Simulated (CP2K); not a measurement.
**InHCl2O (SMILES [OH][In]([Cl])[Cl]): PM6**

Aim: the vertical ionisation energy of InHCl2O at PM6, from 2 runs. 

The calculation is run with CP2K 2026.2.

4 further runs of the same task are left out: 2 that didn't finish, 2 set aside as unsound or not needed. Runs told in other sessions of the task aren't counted.

## (1) Starting point

InHCl2O: 5 atoms, total charge 0, spin state singlet. As SMILES, `[OH][In]([Cl])[Cl]`. Geometry: relaxed at PBE0-D4/def2-TZVP.

Bond lengths: O1–In2 1.961 Å, In2–Cl3 2.307 Å, In2–Cl4 2.290 Å, O1–H5 0.962 Å. Angles: O1–In2–Cl3 119.6°, O1–In2–Cl4 119.8°, Cl3–In2–Cl4 120.6°, In2–O1–H5 111.7°.

## (2) A single-point energy at PM6

Contents of molecule.xyz:

```xyz
5

O     -0.347800     1.510200    -0.137200
In    -0.087900    -0.432900    -0.100800
Cl     1.722600    -1.320600     1.019900
Cl    -1.580600    -1.801600    -1.170600
H      0.343600     1.971200     0.347200
```

Contents of run.inp:

```
&GLOBAL
    PROJECT_NAME run
    RUN_TYPE ENERGY
    PRINT_LEVEL MEDIUM
&END GLOBAL

&FORCE_EVAL
    METHOD QS
    &DFT
        &QS
            METHOD PM6
            EPS_DEFAULT 1.0E-10
            &SE
                &COULOMB
                    CUTOFF [angstrom] 50
                    RC_RANGE [angstrom] 0
                &END COULOMB
                &EXCHANGE
                    CUTOFF [angstrom] 50
                    RC_RANGE [angstrom] 0
                &END EXCHANGE
            &END SE
        &END QS
        &POISSON
            PERIODIC NONE
            POISSON_SOLVER ANALYTIC
        &END POISSON
        &SCF
            SCF_GUESS ATOMIC
            EPS_SCF 1.0E-06
            MAX_SCF 100
            ADDED_MOS 4
            &DIAGONALIZATION
                ALGORITHM STANDARD
            &END DIAGONALIZATION
            &MIXING
                METHOD DIRECT_P_MIXING
                ALPHA 0.4
            &END MIXING
        &END SCF
        &PRINT
            &MOMENTS
                PERIODIC F
                REFERENCE COM
                MAX_MOMENT 1
            &END MOMENTS
            &MO ON
                ENERGIES T
                OCCUPATION_NUMBERS T
                NDIGITS 6
                &EACH
                    QS_SCF 0
                &END EACH
                ADD_LAST NUMERIC
            &END MO
            &HIRSHFELD OFF
            &END HIRSHFELD
        &END PRINT
    &END DFT
    &SUBSYS
        &CELL
            ABC 13.3 13.8 12.2
            PERIODIC NONE
        &END CELL
        &TOPOLOGY
            COORD_FILE_NAME molecule.xyz
            COORD_FILE_FORMAT XYZ
            &CENTER_COORDINATES
            &END CENTER_COORDINATES
        &END TOPOLOGY
    &END SUBSYS
&END FORCE_EVAL
```

Launch:

```console
$ OMP_NUM_THREADS=1 cp2k.psmp -i run.inp -o run.out
```

The log of the run:

```text
CP2K| version string:                                       CP2K version 2026.2
[...]
 GLOBAL| Method name                                                        CP2K
[...]
 GLOBAL| Run type                                                         ENERGY
[...]
                             - Atoms:                                          5
[...]
                             - Spherical basis functions:                     27
[...]
 Number of electrons:                                                         24
[...]
     1 P_Mix/Diag. 0.40E+00    0.0     0.63107854       -29.2075455813 -2.92E+01
[...]
    17 DIIS/Diag.  0.93E-07    0.0     0.00000021       -31.9980148016 -1.74E-12
  *** SCF run converged in    17 steps ***
  Core-core repulsion energy [eV]:                            951.42785535585733
  Core Hamiltonian energy [eV]:                             -1425.47469914922590
  Two-electron integral energy [eV]:                         -793.32683924095932
  Electronic energy [eV]:                                   -1822.13811876970544
  Total energy [eV]:                                         -870.71026341384822
  Atomic reference energy [eV]:                               866.67083027104695
  Heat of formation [kcal/mol]:                               -93.15154858370438
[...]
 SE_DIPOLE| Moment [Debye]         -1.06058016      -0.61267942      -0.73964338
 SE_DIPOLE| Derivative [a.u.]       0.00000000       0.00000000       0.00000000
 ENERGY| Total FORCE_EVAL ( QS ) energy [hartree]            -31.998014801590465
[...]
```

Run time: 0.28 s. Hardware: 1 thread of Arm Neoverse V1, shared host.

## (3) The doublet cation

molecule.xyz is that of step 2.

Contents of run.inp:

```
&FORCE_EVAL
  METHOD Quickstep
  &DFT
    CHARGE 1
    MULTIPLICITY 2
    UKS T
    &QS
      METHOD PM6
      EPS_DEFAULT 1.0E-10
      &SE
        &COULOMB
          CUTOFF [angstrom] 50
          RC_RANGE [angstrom] 0
        &END COULOMB
        &EXCHANGE
          CUTOFF [angstrom] 50
          RC_RANGE [angstrom] 0
        &END EXCHANGE
      &END SE
    &END QS
    # no periodic images
    &POISSON
      PERIODIC NONE
      POISSON_SOLVER ANALYTIC
    &END POISSON
    # self-consistent field
    &SCF
      SCF_GUESS ATOMIC
      EPS_SCF 1.0E-06
      MAX_SCF 100
      ADDED_MOS 4
      &DIAGONALIZATION
        ALGORITHM STANDARD
      &END DIAGONALIZATION
      &MIXING
        METHOD DIRECT_P_MIXING
        ALPHA 0.4
      &END MIXING
    &END SCF
    # extra output
    &PRINT
      &MOMENTS
        PERIODIC F
        REFERENCE COM
        MAX_MOMENT 1
      &END MOMENTS
      &MO ON
        ENERGIES T
        OCCUPATION_NUMBERS T
        NDIGITS 6
        &EACH
          QS_SCF 0
        &END EACH
        ADD_LAST NUMERIC
      &END MO
      &HIRSHFELD OFF
      &END HIRSHFELD
    &END PRINT
  &END DFT
  &SUBSYS
    # vacuum box
    &CELL
      ABC 13.3 13.8 12.2
      PERIODIC NONE
    &END CELL
    &TOPOLOGY
      COORD_FILE_NAME molecule.xyz
      COORD_FILE_FORMAT XYZ
      &CENTER_COORDINATES
      &END CENTER_COORDINATES
    &END TOPOLOGY
  &END SUBSYS
&END FORCE_EVAL
&GLOBAL
  PROJECT run
  RUN_TYPE ENERGY
  PRINT_LEVEL MEDIUM
&END GLOBAL
```

Launch:

```console
$ OMP_NUM_THREADS=1 cp2k.psmp run.inp > run.out
```

The log of the run:

```text
CP2K| version string:                                       CP2K version 2026.2
[...]
 GLOBAL| Method name                                                        CP2K
[...]
 GLOBAL| Run type                                                         ENERGY
[...]
                             - Atoms:                                          5
[...]
                             - Spherical basis functions:                     27
[...]
 Number of electrons:                                                         12
[...]
     1 P_Mix/Diag. 0.40E+00    0.0     0.45269640       -30.0098757274 -3.00E+01
[...]
    24 DIIS/Diag.  0.21E-06    0.0     0.00000083       -31.5742794730 -6.71E-12
  *** SCF run converged in    24 steps ***
  Core-core repulsion energy [eV]:                            951.42785535585733
  Core Hamiltonian energy [eV]:                             -1355.34368118486577
  Two-electron integral energy [eV]:                         -910.52802581235551
  Electronic energy [eV]:                                   -1810.60769409104341
  Total energy [eV]:                                         -859.17983873518619
  Atomic reference energy [eV]:                               866.67083027104695
  Heat of formation [kcal/mol]:                               172.74638230773309
[...]
 SE_DIPOLE| Moment [Debye]         -0.18199228      -7.07174816      -0.60936809
 SE_DIPOLE| Derivative [a.u.]       0.00000000       0.00000000       0.00000000
 ENERGY| Total FORCE_EVAL ( QS ) energy [hartree]            -31.574279473043994
[...]
```

Wall time 0.3 s (1 thread of Arm Neoverse V1, shared host).

## (4) What came out

Level: PM6.

| quantity | value |
| --- | --- |
| singlet InHCl2O: total energy | -31.99801 Eh |
| singlet InHCl2O: dipole moment | 1.43 D |
| singlet InHCl2O: HOMO energy | -11.80 eV |
| singlet InHCl2O: LUMO energy | -1.93 eV |
| singlet InHCl2O: HOMO–LUMO gap | 9.87 eV |
| singlet InHCl2O: heat of formation | -93.2 kcal/mol |
| doublet cation: total energy | -31.57428 Eh |
| doublet cation: HOMO energy (highest over α and β) | -15.79 eV |
| doublet cation: LUMO energy (lowest over α and β) | -10.78 eV |
| doublet cation: heat of formation | 172.7 kcal/mol |
| vertical ionisation energy (to the doublet cation) | 11.530 eV |

What this shows: The vertical ionisation energy comes to 11.53 eV (1113 kJ/mol).
